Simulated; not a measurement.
This script for the interaction energy of a dimer with the counterpoise correction of C2H3Br, SMILES C=CBr with the Python package of the program (0.2.0) holds a mistake.

`run_dimer.py`:
```python
import dft as az

FIRST = [
    ("C", (-0.5245, 0.1724, -0.4481)),
    ("C", (0.4175, 0.0111, 0.4061)),
    ("Br", (1.1599, -1.637, 0.7219)),
    ("H", (-0.9255, -0.5848, -1.0424)),
    ("H", (-0.9809, 1.2035, -0.6258)),
    ("H", (0.8536, 0.835, 0.9884)),
]
SECOND = [
    ("C", (2.1947, 3.4381, 2.85)),
    ("C", (1.4064, 2.4274, 2.865)),
    ("Br", (-0.3905, 2.6119, 3.1876)),
    ("H", (1.8967, 4.4278, 2.9879)),
    ("H", (3.3117, 3.3041, 2.6562)),
    ("H", (1.7393, 1.3978, 2.6722)),
]

def energy(atoms, ghosts=()):
    molecule = az.Crystal.molecule()
    for symbol, xyz in atoms:
        molecule = molecule.atom(symbol, xyz)
    calc = (
        molecule.calculation()
        .basis(gaussian="def2-SVP")
        .functional("B3LYP")
        .stress()
    )
    deck = calc.input()
    if ghosts:
        deck = deck.set(az.key.basis.gaussian.ghost_atoms, [{"symbol": s, "position_ang": list(xyz)} for s, xyz in ghosts])
    return az.Session.from_dict(deck).plan().execute().report["free_energy_ev"]

both = energy(FIRST + SECOND)
alone = energy(FIRST) + energy(SECOND)
ghosted = energy(FIRST, SECOND) + energy(SECOND, FIRST)
print(f"dimer {both:.6f} eV")
print(f"interaction, uncorrected   {23.060548 * (both - alone):8.3f} kcal/mol")
print(f"interaction, counterpoise  {23.060548 * (both - ghosted):8.3f} kcal/mol")
print(f"basis-set superposition    {23.060548 * (alone - ghosted):8.3f} kcal/mol")
```

```console
$ python run_dimer.py
Traceback (most recent call last):
  File "run_dimer.py", line 35, in <module>
    both = energy(FIRST + SECOND)
  File "run_dimer.py", line 33, in energy
    return az.Session.from_dict(deck).plan().execute().report["free_energy_ev"]
           ~~~~~~~~~~~~~~~~~~~~^^^^^^
  ...
dft.RefusalError: invalid value for `basis.gaussian`: such a run doesn't read output.stress; remove what it names
$ echo $?
1
```
(Library frames cut from the traceback.)

What is wrong, and how is it mended?

The fault: a molecule has no stress. The correction:

```diff
--- before
+++ after
@@ -27,3 +27,2 @@
         .functional("B3LYP")
-        .stress()
     )
```

With that change:

Running `python run_dimer.py` prints:
```text
dimer -144317.890843 eV
interaction, uncorrected      1.055 kcal/mol
interaction, counterpoise     1.704 kcal/mol
basis-set superposition       0.649 kcal/mol
```

Total energies depend on the basis set; only differences at equal settings carry meaning. The dimer is a generated trial pose of unrelaxed monomers, not a minimum, so the figure is no binding energy, and the basis set is small. b3lyp holds the VWN-RPA fit, as in Gaussian; the form of ORCA and Turbomole is b3lyp5. This level lacks the dispersion part of the attraction (electrostatics and induction are there), which can decide the sign where the interaction is weak. The whole script took 24 s on 1 thread of Arm Neoverse V2, on a shared host, peak memory 0.46 GiB.

(Lines on the test bed's own set-up are left out of the output.)
